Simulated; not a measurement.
# BiSe3: structure types compared, part 3 of 4

Aim: relax 2 candidate structures of BiSe3 by the same steps and rank them by energy.

DFT PBE, scalar-relativistic, plane waves, PAW. The steps go on from the part before.

## Step 7: Coarse relaxation (candidate B)

The input, input.yaml:

```yaml
crystal:
  lattice:
    - [-2.3062415913, 2.3062415913, 5.1516045935]
    - [2.3062415913, -2.3062415913, 5.1516045935]
    - [2.3062415913, 2.3062415913, -5.1516045935]
  atoms:
    - { symbol: Bi, position: [0.0, 0.0, 0.0] }
    - { symbol: Se, position: [0.5, 0.5, 0.0] }
    - { symbol: Se, position: [0.25, 0.75, 0.5] }
    - { symbol: Se, position: [0.75, 0.25, 0.5] }
basis:
  ecutwfc: 420
kpoints:
  mp_grid: { grid: [6, 6, 6] }
hamiltonian:
  xc: pbe
scf:
  occupations: { method: gaussian, width: 0.1 }
  lower_state_search: "off"
output:
  forces: true
  stress: true
  eigenvalues: true
relax:
  adjacent_minimum: "off"
  f_tol: 0.04
  max_steps: 70
  cell: { stress_tol: 0.4 }
```

Run with:

```
> dft run input.yaml --threads 1 --pin off --max-ram 2560MiB --backend cpu --events-out ev --progress --plain --runs-dir out
```

Output:

```text
Warning: RAYON_NUM_THREADS=1 ignored (pool sized by the plan → 1); use --threads N
Engine: dft, x86_64-unknown-linux-gnu
Pseudopotentials: kind: paw
Pseudopotential: Bi, paw, valence charge 15, recommended cutoff 420 eV (normal), Bi.paw
Pseudopotential: Se, paw, valence charge 16, recommended cutoff 420 eV (normal), Se.paw
Functional definition: PBE
  parameter kappa = 0.804
  parameter beta = 0.06672455060314922
  exchange = pbe_x(kappa = kappa, mu = beta*pi^2/3)
  correlation = pbe_c(beta = beta)
Crystal: 4 atoms, lattice volume = 109.600 Å³
Basis set: ecut = 420 eV, 2169 PW (Γ), exchange–correlation on 90×90×90 points (8 copies of the dense FFT grid, shifted against one another)
Bands: 38, of which v1, the nominal top of the filled ones, is band 32 counted from 1 (31 counted from 0)
Symmetry: 16 space group operations
Space group: I4/mmm (ITA 139), of the structure as read, at distance tolerance 4.8e-5 Å
k-points: 30 of 216
Non-local potential: Bi, projectors of the file, l = 0: 2, l = 1: 2, l = 2: 2, l = 3: 2
Non-local potential: Se, projectors of the file, l = 0: 2, l = 1: 2, l = 2: 3, l = 3: 1
PAW form: soft (Blöchl's): semilocal exchange-correlation on the pseudo side does not see the compensation charge
PAW one-centre angular grid: Bi, 590 points (default); XC on 64 Gauss nodes
PAW one-centre angular grid: Se, 590 points (default); XC on 64 Gauss nodes
Initial density: superposition of atomic densities (neutral atoms: chi_scale 0, normalization atom), corrected by the library's trained network
Initial wavefunctions: pseudopotential atomic-orbital guess
Functional: x = pbe(κ = 0.804, μ = 0.2195149727645171), c = pbe(β = 0.06672455060314922)
SCF iter   1: F=—  HF=-28802.143231 eV  |F-HF|=—  |Δ(HF+E_count)|=         —  Δρ=1.38e-3  dr2=3.65e-3  ethr=1.77e-3  ⟨swp⟩=6.9  Hψ=4455  notcnv=0
preconditioner: auto → Kerker (q_TF=auto, 2.488 Å⁻¹)  [metal: Δε(μ)=0.033 eV  Ē_g=8.815 eV  σ=0.100 eV  W_gap=0.18  n_scr=32 (ndim 8)  ℏωp=17.0 eV  f_vac=0.000  D(μ)=5.03/eV (n_scr^D=36)]
SCF iter   2: F=—  HF=-28802.141918 eV  |F-HF|=—  |Δ(HF+E_count)|=   1.31e-3  Δρ=8.39e-4  dr2=1.60e-3  ethr=5.80e-6  ⟨swp⟩=2.0  Hψ=1670  notcnv=0
SCF iter   3: F=—  HF=-28802.141870 eV  |F-HF|=—  |Δ(HF+E_count)|=   4.75e-5  Δρ=2.36e-4  dr2=8.18e-5  ethr=2.54e-6  ⟨swp⟩=2.4  Hψ=1533  notcnv=0
SCF iter   4: F=—  HF=-28802.141867 eV  |F-HF|=—  |Δ(HF+E_count)|=   2.72e-6  Δρ=1.12e-4  dr2=1.19e-5  ethr=1.30e-7  ⟨swp⟩=2.0  Hψ=2036  notcnv=0
SCF iter   5: F=—  HF=-28802.141866 eV  |F-HF|=—  |Δ(HF+E_count)|=   1.32e-6  Δρ=3.67e-5  dr2=2.49e-6  ethr=1.89e-8  ⟨swp⟩=2.0  Hψ=1564  notcnv=0
SCF iter   6: F=—  HF=-28802.141866 eV  |F-HF|=—  |Δ(HF+E_count)|=   3.50e-7  Δρ=2.13e-5  dr2=7.60e-7  ethr=3.95e-9  ⟨swp⟩=2.1  Hψ=1973  notcnv=0
SCF iter   7: F=-28802.141866 eV  HF=-28802.141866 eV  |F-HF|=2.62e-8  |Δ(HF+E_count)|=   2.19e-8  Δρ=4.60e-6  dr2=5.90e-8  ethr=1.59e-10  ⟨swp⟩=8.6  Hψ=5544  notcnv=0
SCF 1 converged in 7 iterations: F = -28802.141866 eV  dr2 = 5.90e-8
relax step   1: F+E_penalty+E_count = -28802.14186577 eV  Δ(F+E_penalty+E_count) = +0.000e0 eV  max|allowed force component| = 2.168e-18 eV/Å  Δτ_max = 0.0000 Å  P = -7.123 GPa  Ω = 109.600 Å³  (7 SCF iters, dr2 threshold 1.00e-7 eV, accepted)
Crystal: 4 atoms, lattice volume = 96.745 Å³
Basis set: ecut = 420 eV, 1921 PW (Γ), exchange–correlation on 90×90×90 points (8 copies of the dense FFT grid, shifted against one another)
Initial density: handed on by an earlier stage of this run
Initial wavefunctions: those handed on with the density
iter 1 solved again at ethr=1.28e-4 eV; its pass at ethr=3.10e-3 eV (dr2=8.05e-2 eV) is discarded
SCF iter   1: F=—  HF=-28802.587124 eV  |F-HF|=—  |Δ(HF+E_count)|=         —  Δρ=5.48e-3  dr2=7.95e-2  ethr=1.28e-4  ⟨swp⟩=1.0  Hψ=5409  notcnv=0
preconditioner: auto → Kerker (q_TF=auto, 2.540 Å⁻¹)  [metal: Δε(μ)=0.068 eV  Ē_g=9.356 eV  σ=0.100 eV  W_gap=0.36  n_scr=32 (ndim 8)  ℏωp=18.1 eV  f_vac=0.000  D(μ)=4.01/eV (n_scr^D=32)]
SCF iter   2: F=—  HF=-28802.578185 eV  |F-HF|=—  |Δ(HF+E_count)|=   8.94e-3  Δρ=3.25e-3  dr2=3.24e-2  ethr=1.26e-4  ⟨swp⟩=1.0  Hψ=1140  notcnv=0
SCF iter   3: F=—  HF=-28802.572233 eV  |F-HF|=—  |Δ(HF+E_count)|=   5.95e-3  Δρ=7.04e-4  dr2=1.53e-3  ethr=5.14e-5  ⟨swp⟩=1.2  Hψ=1154  notcnv=0
SCF iter   4: F=—  HF=-28802.571981 eV  |F-HF|=—  |Δ(HF+E_count)|=   2.52e-4  Δρ=3.97e-4  dr2=1.92e-4  ethr=2.42e-6  ⟨swp⟩=2.4  Hψ=1812  notcnv=0
SCF iter   5: F=—  HF=-28802.571950 eV  |F-HF|=—  |Δ(HF+E_count)|=   3.09e-5  Δρ=1.16e-4  dr2=2.14e-5  ethr=3.05e-7  ⟨swp⟩=2.0  Hψ=2081  notcnv=0
SCF iter   6: F=—  HF=-28802.571952 eV  |F-HF|=—  |Δ(HF+E_count)|=   2.09e-6  Δρ=5.57e-5  dr2=4.19e-6  ethr=3.40e-8  ⟨swp⟩=2.0  Hψ=2068  notcnv=0
SCF iter   7: F=—  HF=-28802.571952 eV  |F-HF|=—  |Δ(HF+E_count)|=   4.00e-7  Δρ=2.41e-5  dr2=8.56e-7  ethr=6.65e-9  ⟨swp⟩=2.0  Hψ=2085  notcnv=0
SCF iter   8: F=-28802.571952 eV  HF=-28802.571952 eV  |F-HF|=8.38e-9  |Δ(HF+E_count)|=   2.67e-7  Δρ=6.91e-6  dr2=6.30e-8  ethr=6.35e-10  ⟨swp⟩=5.3  Hψ=4319  notcnv=0
SCF 2 converged in 8 iterations: F = -28802.571952 eV  dr2 = 6.30e-8
relax step   2: F+E_penalty+E_count = -28802.57195208 eV  Δ(F+E_penalty+E_count) = -4.301e-1 eV  max|allowed force component| = 2.602e-18 eV/Å  Δτ_max = 0.0000 Å  P = -1.874 GPa  Ω = 96.745 Å³  energy of the carried Pulay correction = +1.394e-3 eV  (8 SCF iters, dr2 threshold 4.00e-7 eV, accepted)
Crystal: 4 atoms, lattice volume = 90.380 Å³
Basis set: ecut = 420 eV, 1717 PW (Γ), exchange–correlation on 90×90×90 points (8 copies of the dense FFT grid, shifted against one another)
iter 1 solved again at ethr=1.10e-4 eV; its pass at ethr=3.10e-3 eV (dr2=6.94e-2 eV) is discarded
SCF iter   1: F=—  HF=-28802.734357 eV  |F-HF|=—  |Δ(HF+E_count)|=         —  Δρ=6.48e-3  dr2=6.92e-2  ethr=1.10e-4  ⟨swp⟩=1.5  Hψ=6311  notcnv=0
preconditioner: auto → Kerker (q_TF=auto, 2.569 Å⁻¹)  [metal: Δε(μ)=0.025 eV  Ē_g=9.730 eV  σ=0.100 eV  W_gap=0.14  n_scr=32 (ndim 8)  ℏωp=18.7 eV  f_vac=0.000  D(μ)=1.87/eV (n_scr^D=10)]
SCF iter   2: F=—  HF=-28802.724135 eV  |F-HF|=—  |Δ(HF+E_count)|=   1.02e-2  Δρ=3.40e-3  dr2=1.92e-2  ethr=1.10e-4  ⟨swp⟩=1.1  Hψ=1142  notcnv=0
SCF iter   3: F=—  HF=-28802.720611 eV  |F-HF|=—  |Δ(HF+E_count)|=   3.52e-3  Δρ=9.18e-4  dr2=2.10e-3  ethr=3.04e-5  ⟨swp⟩=2.5  Hψ=1878  notcnv=0
SCF iter   4: F=—  HF=-28802.720037 eV  |F-HF|=—  |Δ(HF+E_count)|=   5.75e-4  Δρ=5.53e-4  dr2=3.86e-4  ethr=3.33e-6  ⟨swp⟩=2.0  Hψ=1885  notcnv=0
SCF iter   5: F=—  HF=-28802.720011 eV  |F-HF|=—  |Δ(HF+E_count)|=   2.59e-5  Δρ=1.46e-4  dr2=4.94e-5  ethr=6.13e-7  ⟨swp⟩=2.0  Hψ=2084  notcnv=0
SCF iter   6: F=—  HF=-28802.719994 eV  |F-HF|=—  |Δ(HF+E_count)|=   1.72e-5  Δρ=9.25e-5  dr2=1.11e-5  ethr=7.83e-8  ⟨swp⟩=2.0  Hψ=2080  notcnv=0
SCF iter   7: F=—  HF=-28802.719995 eV  |F-HF|=—  |Δ(HF+E_count)|=   1.32e-6  Δρ=3.09e-5  dr2=1.01e-6  ethr=1.76e-8  ⟨swp⟩=2.0  Hψ=1478  notcnv=0
SCF iter   8: F=-28802.719995 eV  HF=-28802.719995 eV  |F-HF|=1.26e-8  |Δ(HF+E_count)|=   1.04e-7  Δρ=9.17e-6  dr2=9.92e-8  ethr=6.35e-10  ⟨swp⟩=6.4  Hψ=4922  notcnv=0
SCF 3 converged in 8 iterations: F = -28802.719995 eV  dr2 = 9.92e-8
relax step   3: F+E_penalty+E_count = -28802.71999511 eV  Δ(F+E_penalty+E_count) = -1.480e-1 eV  max|allowed force component| = 2.602e-18 eV/Å  Δτ_max = 0.0000 Å  P = +3.184 GPa  Ω = 90.380 Å³  energy of the carried Pulay correction = +2.162e-3 eV  (8 SCF iters, dr2 threshold 4.00e-7 eV, accepted)
[... from here on, the SCF cycles and remarks between the steps are left out ...]
relax step   4: F+E_penalty+E_count = -28802.82087455 eV  Δ(F+E_penalty+E_count) = -1.009e-1 eV  max|allowed force component| = 1.952e-18 eV/Å  Δτ_max = 0.0000 Å  P = +4.267 GPa  Ω = 90.497 Å³  energy of the carried Pulay correction = +2.161e-3 eV  (8 SCF iters, dr2 threshold 4.00e-7 eV, accepted)
relax step   5: F+E_penalty+E_count = -28802.95460289 eV  Δ(F+E_penalty+E_count) = -1.337e-1 eV  max|allowed force component| = 3.469e-18 eV/Å  Δτ_max = 0.0000 Å  P = +1.753 GPa  Ω = 94.685 Å³  energy of the carried Pulay correction = +1.671e-3 eV  (7 SCF iters, dr2 threshold 4.00e-7 eV, accepted)
relax step   6: F+E_penalty+E_count = -28803.01137323 eV  Δ(F+E_penalty+E_count) = -5.677e-2 eV  max|allowed force component| = 1.735e-18 eV/Å  Δτ_max = 0.0000 Å  P = +1.039 GPa  Ω = 97.353 Å³  energy of the carried Pulay correction = +1.375e-3 eV  (7 SCF iters, dr2 threshold 4.00e-7 eV, accepted)
relax step   7: F+E_penalty+E_count = -28803.02671518 eV  Δ(F+E_penalty+E_count) = -1.534e-2 eV  max|allowed force component| = 2.385e-18 eV/Å  Δτ_max = 0.0000 Å  P = +0.226 GPa  Ω = 99.464 Å³  energy of the carried Pulay correction = +1.142e-3 eV  (7 SCF iters, dr2 threshold 4.00e-7 eV, accepted)
relax step   8: F+E_penalty+E_count = -28803.04884453 eV  Δ(F+E_penalty+E_count) = -2.213e-2 eV  max|allowed force component| = 8.674e-19 eV/Å  Δτ_max = 0.0000 Å  P = +0.211 GPa  Ω = 101.784 Å³  energy of the carried Pulay correction = +8.987e-4 eV  (7 SCF iters, dr2 threshold 4.00e-7 eV, accepted)
relax step   9: F+E_penalty+E_count = -28803.04752674 eV  Δ(F+E_penalty+E_count) = +1.318e-3 eV  max|allowed force component| = 1.626e-18 eV/Å  Δτ_max = 0.0000 Å  P = +0.013 GPa  Ω = 102.833 Å³  energy of the carried Pulay correction = +7.894e-4 eV  (9 SCF iters, rejected (line search))
relax step  10: F+E_penalty+E_count = -28803.04935334 eV  Δ(F+E_penalty+E_count) = -5.088e-4 eV  max|allowed force component| = 6.505e-19 eV/Å  Δτ_max = 0.0000 Å  P = -0.018 GPa  Ω = 102.352 Å³  energy of the carried Pulay correction = +8.383e-4 eV  (8 SCF iters, accepted)
relax step  11: F+E_penalty+E_count = -28803.07702289 eV  Δ(F+E_penalty+E_count) = -2.767e-2 eV  max|allowed force component| = 7.589e-19 eV/Å  Δτ_max = 0.0000 Å  P = +0.439 GPa  Ω = 102.352 Å³  stress off target by 1.33e0 GPa  SCF on the basis re-selected at this cell (its energy is not comparable with the rows above)  (8 SCF iters)
relax step  12: F+E_penalty+E_count = -28803.08979686 eV  Δ(F+E_penalty+E_count) = -1.277e-2 eV  max|allowed force component| = 8.132e-19 eV/Å  Δτ_max = 0.0000 Å  P = +0.520 GPa  Ω = 103.656 Å³  energy of the carried Pulay correction = -1.393e-4 eV  (6 SCF iters, dr2 threshold 4.00e-7 eV, accepted)
relax step  13: F+E_penalty+E_count = -28803.09499552 eV  Δ(F+E_penalty+E_count) = -5.199e-3 eV  max|allowed force component| = 8.674e-19 eV/Å  Δτ_max = 0.0000 Å  P = +0.205 GPa  Ω = 105.283 Å³  energy of the carried Pulay correction = -3.218e-4 eV  (6 SCF iters, dr2 threshold 4.00e-7 eV, accepted)
iter 1 solved again at ethr=2.79e-8 eV; its pass at ethr=3.10e-3 eV (dr2=1.76e-5 eV) is discarded
SCF iter   1: F=—  HF=-28803.091265 eV  |F-HF|=—  |Δ(HF+E_count)|=         —  Δρ=5.62e-4  dr2=7.98e-6  ethr=2.79e-8  ⟨swp⟩=3.6  Hψ=7939  notcnv=0
preconditioner: auto → Kerker (q_TF=auto, 2.505 Å⁻¹)  [metal: Δε(μ)=0.020 eV  Ē_g=9.521 eV  σ=0.100 eV  W_gap=0.11  n_scr=32 (ndim 8)  ℏωp=17.4 eV  f_vac=0.000  D(μ)=2.99/eV (n_scr^D=24)]
SCF iter   2: F=—  HF=-28803.094207 eV  |F-HF|=—  |Δ(HF+E_count)|=   2.94e-3  Δρ=2.85e-4  dr2=1.93e-6  ethr=1.27e-8  ⟨swp⟩=2.0  Hψ=1485  notcnv=0
SCF iter   3: F=—  HF=-28803.095294 eV  |F-HF|=—  |Δ(HF+E_count)|=   1.09e-3  Δρ=1.97e-5  dr2=3.45e-8  ethr=3.06e-9  ⟨swp⟩=2.0  Hψ=1485  notcnv=0
SCF iter   4: F=—  HF=-28803.095299 eV  |F-HF|=—  |Δ(HF+E_count)|=   4.86e-6  Δρ=1.88e-6  dr2=7.15e-9  ethr=4.06e-12  ⟨swp⟩=7.0  Hψ=5353  notcnv=0
SCF iter   5: F=—  HF=-28803.095299 eV  |F-HF|=—  |Δ(HF+E_count)|=   2.90e-9  Δρ=9.10e-7  dr2=2.88e-9  ethr=4.06e-12  ⟨swp⟩=4.0  Hψ=3992  notcnv=0
SCF iter   6: F=-28803.095299 eV  HF=-28803.095299 eV  |F-HF|=8.73e-11  |Δ(HF+E_count)|=  4.37e-11  Δρ=4.34e-7  dr2=2.56e-10  ethr=4.06e-12  ⟨swp⟩=4.0  Hψ=3829  notcnv=0
SCF 14 converged in 6 iterations: F = -28803.095299 eV  dr2 = 2.56e-10
relax step  14: F+E_penalty+E_count = -28803.09529920 eV  Δ(F+E_penalty+E_count) = -3.037e-4 eV  max|allowed force component| = 7.589e-19 eV/Å  Δτ_max = 0.0000 Å  P = +0.204 GPa  Ω = 105.283 Å³  stress off target by 2.65e-1 GPa  SCF on the basis re-selected at this cell (its energy is not comparable with the rows above)  (6 SCF iters)
basis re-selected at this cell: Δ(F+E_penalty+E_count) = -3.037e-4 eV, ΔP = -0.002 GPa vs the last step (what re-selecting the basis moved, of the pressure what is left beyond the Pulay correction that the steps carried, after the strain that the cell walked since its last selection, with what the two solves' SCF thresholds leave and, on support functions, any second-order correction that the steps lacked; it is no measure of the basis error at this ecutwfc). This SCF's stress stands 2.65e-1 GPa from its target on what of the cell is left free (relax.cell.stress_tol is 4.00e-1 GPa) and its largest allowed force component is 7.59e-19 eV/Å (relax.f_tol is 4.00e-2 eV/Å): within both
SCF converged after 6 iterations
Free energy (F): -28803.095299 eV
Harris-Foulkes:  -28803.095299 eV  (|F-HF|=8.73e-11)
Internal energy: -28803.080369 eV  (E = F + TS)
E sigma→0 (E₀):  -28803.087834 eV
Entropy (-TS):   -0.014930 eV (-3.732 meV/atom)
Fermi energy:    9.147211 eV
--- Per-component energies (eV) ---
  E_band       = -1231.967345
  E_kinetic    = 651.938517
  E_local      = -8567.930619  (includes V_loc(G=0)·N_el)
  E_nonlocal   = -1222.587085
  E_hartree    = 3987.812938
  E_xc         = -462.138199
  E_vxc        = -436.237789  (∫ρ·V_xc dr)
  E_paw        = -16398.468502  (= ΣΔE_a)
  E_vpaw       = 367.225481  (= ΣTr[D̂ρ^β])
  E_aug_tail   = -0.002202  (compensation charges beyond the density's cutoff)
  E_ewald      = -6791.705218
  E_smearing   = -0.014930  (= −TS)
  E_closure    = 0.000000  (closes the sum)
  Σ components = -28803.095299   (vs F -28803.095299, Δ=0.00e0)
--- Forces (eV/Å), atoms counted from 1 ---
  atom   1  Bi    -0.00000000    -0.00000000    -0.00000000
  atom   2  Se    -0.00000000    -0.00000000     0.00000000
  atom   3  Se     0.00000000     0.00000000     0.00000000
  atom   4  Se    -0.00000000     0.00000000    -0.00000000
  max |Σ_I F_I| component: 4.34e-19 eV/Å
--- Stress (GPa, compression-positive) ---
        0.172866       0.000000      -0.000000
        0.000000       0.172866       0.000000
       -0.000000       0.000000       0.265116
  P = ⅓ Tr σ = 0.2036 GPa (2.036 kbar)
--- Band table (eV; the first three rows and the last of 30) ---
  k-point 0: bands = ["-38.7976", "-38.7881", "-38.7754", "-38.7613", "-38.6388", "-38.6388", "-38.6331", "-38.6331", "-38.5990", "-38.5946", "-38.5929", "-38.5815", "-38.4780", "-38.4780", "-38.4439", "-14.5620", "-14.5438", "-14.5283", "-14.5102", "-14.5102", "-5.7723", "-4.8799", "-0.9780", "0.5062", "3.8819", "5.3123", "5.3123", "5.5371", "5.5371", "8.3654", "9.3594", "10.7587", "11.8068", "11.8068", "13.6421", "13.8891", "13.8891", "14.6081"]
  k-point 1: bands = ["-38.7932", "-38.7864", "-38.7769", "-38.7659", "-38.6390", "-38.6373", "-38.6346", "-38.6329", "-38.5990", "-38.5929", "-38.5927", "-38.5830", "-38.4780", "-38.4780", "-38.4439", "-14.5521", "-14.5406", "-14.5300", "-14.5127", "-14.5124", "-5.3348", "-4.5010", "-1.7013", "-0.6317", "4.3690", "4.5469", "4.8828", "7.1728", "7.4635", "8.5229", "8.9110", "9.0739", "10.3798", "10.4724", "12.1052", "13.7772", "15.3039", "15.4753"]
  k-point 2: bands = ["-38.7844", "-38.7830", "-38.7799", "-38.7754", "-38.6393", "-38.6378", "-38.6341", "-38.6327", "-38.5991", "-38.5925", "-38.5893", "-38.5860", "-38.4780", "-38.4780", "-38.4438", "-14.5715", "-14.5335", "-14.5171", "-14.5168", "-14.5014", "-4.1675", "-3.5889", "-2.7016", "-1.7192", "3.4221", "3.9262", "5.0275", "5.6936", "5.7439", "8.3743", "8.3819", "9.8485", "10.6756", "12.2914", "12.8039", "14.5367", "14.8522", "15.0021"]
  k-point 29: bands = ["-38.7976", "-38.7881", "-38.7754", "-38.7613", "-38.6388", "-38.6388", "-38.6331", "-38.6331", "-38.5990", "-38.5946", "-38.5929", "-38.5815", "-38.4780", "-38.4780", "-38.4439", "-14.5619", "-14.5438", "-14.5283", "-14.5101", "-14.5101", "-5.5174", "-5.2104", "-0.9787", "0.4789", "5.0426", "5.0426", "5.6690", "5.8643", "5.8643", "5.8770", "9.5018", "10.6853", "11.8495", "11.8495", "13.0138", "13.7340", "13.8793", "13.8793"]
--- Relaxed structure (12 steps of the walk, 11 accepted, 2 SCFs on fresh bases) ---
  F+E_penalty+E_count = -28803.09529920 eV   max|allowed force component| = 7.589e-19 eV/Å   (the final SCF, on the basis selected at the relaxed cell)
  cell:  # Å, volume = 105.2834 Å³
    - [-2.0014124498733867, 2.0014124498733867, 6.570925448476761]
    - [2.0014124498733867, -2.0014124498733867, 6.570925448476761]
    - [2.0014124498733867, 2.0014124498733867, -6.570925448476761]
  atoms:
    - { symbol: Bi, position: [-6.16365194308853e-35, -3.409834171461901e-34, -3.847123516723676e-34] }
    - { symbol: Se, position: [0.5000000000000001, 0.5000000000000001, -1.699980744191026e-34] }
    - { symbol: Se, position: [0.25000000000000006, 0.75, 0.5] }
    - { symbol: Se, position: [0.75, 0.25000000000000006, 0.5] }
```

Run time: 66 s. Hardware: 1 thread of Intel Xeon 6975P-C (Granite Rapids), shared host; peak memory 0.51 GiB.

The steps of the relaxation:

| step | E - E(step 1) (eV/cell) | largest force component (eV/Å) | pressure (GPa) | volume (Å³) |
| --- | --- | --- | --- | --- |
| 1 | 0.0000 | 0.0000 | -7.12 | 109.60 |
| 2 | -0.4301 | 0.0000 | -1.87 | 96.75 |
| 3 | -0.5781 | 0.0000 | 3.18 | 90.38 |
| 4 | -0.6790 | 0.0000 | 4.27 | 90.50 |
| 5 | -0.8127 | 0.0000 | 1.75 | 94.68 |
| 6 | -0.8695 | 0.0000 | 1.04 | 97.35 |
| 7 | -0.8848 | 0.0000 | 0.23 | 99.46 |
| 8 | -0.9070 | 0.0000 | 0.21 | 101.78 |
| 9 | -0.9057 | 0.0000 | 0.01 | 102.83 |
| 10 | -0.9075 | 0.0000 | -0.02 | 102.35 |
| 11 | -0.9352 | 0.0000 | 0.44 | 102.35 |
| 12 | -0.9479 | 0.0000 | 0.52 | 103.66 |
| 13 | -0.9531 | 0.0000 | 0.21 | 105.28 |
| 14 | -0.9534 | 0.0000 | 0.20 | 105.28 |

Step 1 is the start. Steps 11, 14 each repeat the geometry before them on a plane-wave basis chosen anew, so the energy can jump there without any move. Step 9 was tried and not accepted.

Lengths and angles in the start's conventional setting:

|  | before | after | change |
| --- | --- | --- | --- |
| a (Å) | 4.612 | 4.003 | -13.2 % |
| b (Å) | 4.612 | 4.003 | -13.2 % |
| c (Å) | 10.303 | 13.142 | +27.6 % |
| volume (Å³/atom) | 27.40 | 26.32 | -3.9 % |
| shortest distance (Å) | 3.262 | 2.830 | -13.2 % |
| space group (0.01 Å) | I4/mmm | I4/mmm | same |

Forces and stress were held to the start's 16 operations: a distortion of lower symmetry was not tested.

(Part 3 of 4 ends here.)
